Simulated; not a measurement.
# Cd (hcp type): how the settings move a single-point run

Aim: see which settings change the result for Cd (hcp type), by how much, and at what cost.

Computed with an electronic-structure code (reference: DFT, LDA, all-electron LAPW, scalar-relativistic, unless a step's input says otherwise).

2 further runs of the same task are left out: 1 that didn't finish, 1 set aside as unsound or not needed. Runs told in other sessions of the task aren't counted.

### 1 Starting point

The structure is hexagonal, space group P6_3/mmc (No. 194). Conventional cell: a = 2.811 Å, b = 2.811 Å, c = 4.943 Å, α = 90.00°, β = 90.00°, γ = 120.00°. Cd (site symmetry -6m2) is surrounded by 12 Cd at 2.81 to 2.96 Å.

Structure file:

```
Cd
1.0
     2.81102    0.00000    0.00000
    -1.40551    2.43441    0.00000
     0.00000    0.00000    4.94281
Cd
2
Direct
  0.33333 0.66667 0.25000
  0.66667 0.33333 0.75000
```

### 2 The reference run

input.yaml reads:

```yaml
crystal:
  lattice:
    - [2.8110156219, 0.0, 0.0]
    - [-1.405507811, 2.434410939, 0.0]
    - [0.0, 0.0, 4.942806653]
  atoms:
    - { symbol: Cd, position: [0.3333333333, 0.6666666667, 0.25] }
    - { symbol: Cd, position: [0.6666666667, 0.3333333333, 0.75] }
kpoints:
  mp_grid: { grid: [16, 16, 9] }
scf:
  occupations: { method: fermi_dirac, width: 0.1 }
hamiltonian:
  xc: lda
  pseudopotentials: { kind: all_electron, lapw: { basis_error: 0.001 } }
output:
  forces: true
  stress: true
  eigenvalues: true
  populations: true
```

The run is started by

```console
$ dft run input.yaml --threads 1 --pin off --max-ram 2048MiB --backend cpu --events-out ev --progress --plain --runs-dir out
```

The main lines of its log:

```text
[...]
Basis set: ecut = 256.5318803733562 eV, 337 PW (Γ), exchange–correlation at level 2
[...]
k-points: 150 of 2304
[...]
SCF iter   1: F=—  HF=-304198.007851 eV  |F-HF|=—  |Δ(HF+E_count)|=         —  Δρ=1.75e-2  dr2=6.17e-2  ethr=1.53e-4  ⟨swp⟩=3.0  Hψ=24808  notcnv=0
preconditioner: auto → Kerker (q_TF=auto, 2.806 Å⁻¹)  [metal: Δε(μ)=0.009 eV  Ē_g=14.336 eV  σ=0.100 eV  W_gap=0.02  n_scr=10 (ndim 8)  ℏωp=31.3 eV  f_vac=0.000  D(μ)=0.28/eV (n_scr^D=0)]
SCF iter   2: F=—  HF=-304197.798360 eV  |F-HF|=—  |Δ(HF+E_count)|=   2.09e-1  Δρ=7.58e-3  dr2=1.51e-2  ethr=1.53e-4  ⟨swp⟩=2.9  Hψ=10983  notcnv=0
[...]
SCF iter   7: F=—  HF=-304197.774459 eV  |F-HF|=—  |Δ(HF+E_count)|=   4.71e-7  Δρ=2.98e-5  dr2=3.85e-7  ethr=1.85e-8  ⟨swp⟩=2.0  Hψ=10372  notcnv=0
SCF iter   8: F=-304197.774458 eV  HF=-304197.774458 eV  |F-HF|=7.63e-9  |Δ(HF+E_count)|=   1.00e-7  Δρ=5.93e-6  dr2=1.06e-8  ethr=9.62e-10  ⟨swp⟩=2.0  Hψ=10372  notcnv=0
[...]
SCF converged after 8 iterations
Free energy (F): -304197.774458 eV
[...]
E sigma→0 (E₀):  -304197.769618 eV
[...]
Fermi energy:    21.278635 eV
[...]
  P = ⅓ Tr σ = 18.0040 GPa (180.040 kbar)
[...]
```

It took 15 s on 1 thread of Intel Xeon 6975P-C (Granite Rapids), shared host; peak memory 0.5 GiB.

### 3 Changing settings: dispersion d3bjatm

Edit input.yaml of step 2 so:

```diff
@@ -15,2 +15,3 @@
   pseudopotentials: { kind: all_electron, lapw: { basis_error: 0.001 } }
+  dispersion: d3bjatm
 output:
```

The run is started by

```console
$ dft run input.yaml --threads 1 --pin off --max-ram 2048MiB --backend cpu --events-out ev --progress --plain --runs-dir out
```

Output:

```text
Warning: the engine holds no damping parameters fitted to this dispersion correction and functional, so the run takes those fitted to pbe (hamiltonian.dispersion, under Limitations)
Cd: projections on atomic orbitals take those of the free atom 1s2 2s2 2p6 3s2 3p6 3d10 4s2 4p6 4d10 5s2, of charge +0.00 (hamiltonian.pseudopotentials.projection_atoms)
LAPW: plane waves up to 8.206 Å⁻¹, error target 1.0e-3 eV per atom; small_component_spin mean_spin; Cd in spheres of 1.406 Å, 20 of its electrons in bands, Dirac shells []
Engine: dft
Pseudopotentials: kind: all_electron
Pseudopotential: Cd, LAPW, valence charge 20, Koelling and Harmon's equation, gaussian nucleus
Functional definition: SPW92
  exchange = slater_x
  correlation = pw_c
Crystal: 2 atoms, lattice volume = 33.824 Å³
Basis set: ecut = 256.5318803733562 eV, 337 PW (Γ), exchange–correlation at level 2
Bands: 24, of which v1, the nominal top of the filled ones, is band 20 counted from 1 (19 counted from 0)
Symmetry: 24 space group operations
Space group: P63/mmc (ITA 194), of the structure as read, at distance tolerance 3.2e-5 Å
k-points: 150 of 2304
Non-local potential: Cd, projectors of the file, none
Initial density: superposition of atomic densities (chi_scale 0.1, normalization cell)
Initial wavefunctions: plane waves of lowest kinetic energy (no species holds an atomic orbital)
Functional: x = slater, c = lda
iter 1 solved again at ethr=1.53e-4 eV; its pass at ethr=1.00e-1 eV (dr2=6.12e-2 eV) is discarded
SCF iter   1: F=—  HF=-304199.036232 eV  |F-HF|=—  |Δ(HF+E_count)|=         —  Δρ=1.75e-2  dr2=6.17e-2  ethr=1.53e-4  ⟨swp⟩=3.0  Hψ=24808  notcnv=0
preconditioner: auto → Kerker (q_TF=auto, 2.806 Å⁻¹)  [metal: Δε(μ)=0.009 eV  Ē_g=14.336 eV  σ=0.100 eV  W_gap=0.02  n_scr=10 (ndim 8)  ℏωp=31.3 eV  f_vac=0.000  D(μ)=0.28/eV (n_scr^D=0)]
SCF iter   2: F=—  HF=-304198.826742 eV  |F-HF|=—  |Δ(HF+E_count)|=   2.09e-1  Δρ=7.58e-3  dr2=1.51e-2  ethr=1.53e-4  ⟨swp⟩=2.9  Hψ=10983  notcnv=0
SCF iter   3: F=—  HF=-304198.806477 eV  |F-HF|=—  |Δ(HF+E_count)|=   2.03e-2  Δρ=6.13e-3  dr2=1.03e-2  ethr=3.77e-5  ⟨swp⟩=2.0  Hψ=10370  notcnv=0
SCF iter   4: F=—  HF=-304198.803202 eV  |F-HF|=—  |Δ(HF+E_count)|=   3.27e-3  Δρ=3.03e-3  dr2=2.93e-3  ethr=2.58e-5  ⟨swp⟩=2.0  Hψ=10371  notcnv=0
iter 5 solved again at ethr=5.32e-7 eV; its pass at ethr=7.31e-6 eV (dr2=2.13e-4 eV) is discarded
SCF iter   5: F=—  HF=-304198.802841 eV  |F-HF|=—  |Δ(HF+E_count)|=   3.61e-4  Δρ=7.51e-4  dr2=2.12e-4  ethr=5.32e-7  ⟨swp⟩=2.0  Hψ=17774  notcnv=0
SCF iter   6: F=—  HF=-304198.802841 eV  |F-HF|=—  |Δ(HF+E_count)|=   4.89e-7  Δρ=1.41e-4  dr2=7.41e-6  ethr=5.31e-7  ⟨swp⟩=2.0  Hψ=10372  notcnv=0
SCF iter   7: F=—  HF=-304198.802840 eV  |F-HF|=—  |Δ(HF+E_count)|=   4.71e-7  Δρ=2.98e-5  dr2=3.85e-7  ethr=1.85e-8  ⟨swp⟩=2.0  Hψ=10372  notcnv=0
SCF iter   8: F=-304198.802840 eV  HF=-304198.802840 eV  |F-HF|=7.63e-9  |Δ(HF+E_count)|=   1.00e-7  Δρ=5.93e-6  dr2=1.06e-8  ethr=9.62e-10  ⟨swp⟩=2.0  Hψ=10372  notcnv=0
SCF 1 converged in 8 iterations: F = -304198.802840 eV  dr2 = 1.06e-8
SCF converged after 8 iterations
Free energy (F): -304198.802840 eV
Harris-Foulkes:  -304198.802840 eV  (|F-HF|=7.63e-9)
Internal energy: -304198.793160 eV  (E = F + TS)
E sigma→0 (E₀):  -304198.798000 eV
Entropy (-TS):   -0.009680 eV (-4.840 meV/atom)
Fermi energy:    21.278635 eV
--- Per-component energies (eV) ---
  E_band       = -557.135606
  E_kinetic    = 318592.138962
  E_xc         = -8146.151564
  E_electrostatic = -614643.752176  (all electrons and nuclei)
  E_disp       = -1.028382  (pairwise vdW)
  E_smearing   = -0.009680  (= −TS)
  E_closure    = 0.000000  (closes the sum)
  E_atoms      = -304194.997755  (free atoms, spherical and without spin; not in F)
  Σ components = -304198.802840   (vs F -304198.802840, Δ=0.00e0)
  Basis errors (estimates in eV, not in F): energy 2.3e-4 per atom: plane waves 2.3e-4 (1.2e-4 summed), levels above the bands 1.6e-29, relativity 2.6e-9, radial functions 7.1e-6, core shells 3.6e-7; eigenvalues (radial functions only) 2.9e-6; not estimated: angular momenta, meshes, grids; target (lapw.basis_error) 1.0e-3; muffin-tin radii Cd 1.406 Å
--- Forces (eV/Å), atoms counted from 1 ---
  atom   1  Cd     0.00000000     0.00000000     0.00000000
  atom   2  Cd    -0.00000000    -0.00000000     0.00000000
  max |Σ_I F_I| component: 9.25e-18 eV/Å
--- Stress (GPa, compression-positive) ---
       13.469300      -0.000000       0.000000
        0.000000      13.469300       0.000000
        0.000000       0.000000      13.523825
  P = ⅓ Tr σ = 13.4875 GPa (134.875 kbar)
--- Band table (eV; the first three rows and the last of 150) ---
  k-point 0: bands = ["-82.3516", "-82.3445", "-43.5323", "-43.4502", "-43.4432", "-43.4432", "-43.4329", "-43.4329", "9.9497", "9.9934", "10.7859", "11.0641", "11.0641", "11.1900", "11.1900", "11.7239", "11.7239", "12.3159", "12.3159", "17.0596", "19.1267", "34.2639", "34.7876", "36.4724"]
  k-point 1: bands = ["-82.3514", "-82.3447", "-43.5298", "-43.4527", "-43.4429", "-43.4429", "-43.4332", "-43.4332", "9.9668", "10.0619", "10.7988", "11.0577", "11.0577", "11.1795", "11.1795", "11.7523", "11.7523", "12.3053", "12.3053", "16.2191", "20.1141", "33.5479", "34.8641", "36.3259"]
  k-point 2: bands = ["-82.3508", "-82.3453", "-43.5227", "-43.4599", "-43.4420", "-43.4420", "-43.4341", "-43.4341", "10.0159", "10.2135", "10.8932", "11.0457", "11.0457", "11.1511", "11.1511", "11.8278", "11.8278", "12.2726", "12.2726", "14.9395", "21.8328", "31.9695", "34.8580", "35.9727"]
  k-point 149: bands = ["-82.3365", "-82.3364", "-43.5285", "-43.5282", "-43.5134", "-43.5107", "-43.4686", "-43.4677", "10.5503", "10.5627", "10.8597", "10.9523", "11.2349", "11.3046", "11.5825", "11.6257", "12.3248", "12.3619", "20.8774", "21.4392", "22.9795", "23.0585", "23.6058", "23.8897"]
--- Löwdin populations: 2 sites ---
  site symbol       q [e]
     0     Cd     47.4267
     1     Cd     47.4267
  spilling = 0.011944 (of n_electrons = 96.000000)
```

Run time: 15 s. Hardware: 1 thread of Intel Xeon 6975P-C (Granite Rapids), shared host; peak memory 0.5 GiB.

The energy moves by -514.2 meV/atom, nearly all of it the dispersion term itself (-514.2 meV/atom); that offset belongs to the model and is no gain or loss of stability; the pressure goes from 18.0 to 13.5 GPa. The damping parameters are borrowed, as the log notes.

### 4 Comparison

| run | ending | energy change | pressure (GPa) | gap (eV) | force (eV/Å) | cycles | time |
| --- | --- | --- | --- | --- | --- | --- | --- |
| reference | converged | 0 | 18.0 | 0.00 | 0.00 | 8 | 15 s |
| 1: dispersion d3bjatm | converged | -514.2 meV/atom (offset of the dispersion model) | 13.5 | 0.00 | 0.00 | 8 | 15 s |

Residual by cycle in the longest SCF loop of each run; runs are numbered as in the table. The quantity is the density residual dr2, in eV.

```csv
cycle,reference,run 1
1,0.0617,0.0617
2,0.0151,0.0151
3,0.0103,0.0103
4,0.00293,0.00293
5,2.1e-4,2.1e-4
6,7.4e-6,7.4e-6
7,3.9e-7,3.9e-7
8,1.1e-8,1.1e-8
```

What this shows: The energy moves by -514.2 meV/atom, nearly all of it the dispersion term itself (-514.2 meV/atom); that offset belongs to the model and is no gain or loss of stability; the pressure goes from 18.0 to 13.5 GPa. The damping parameters are borrowed, as the log notes. The structure is not at rest: the sound run finds 18 GPa, so these are no properties of the relaxed crystal. 
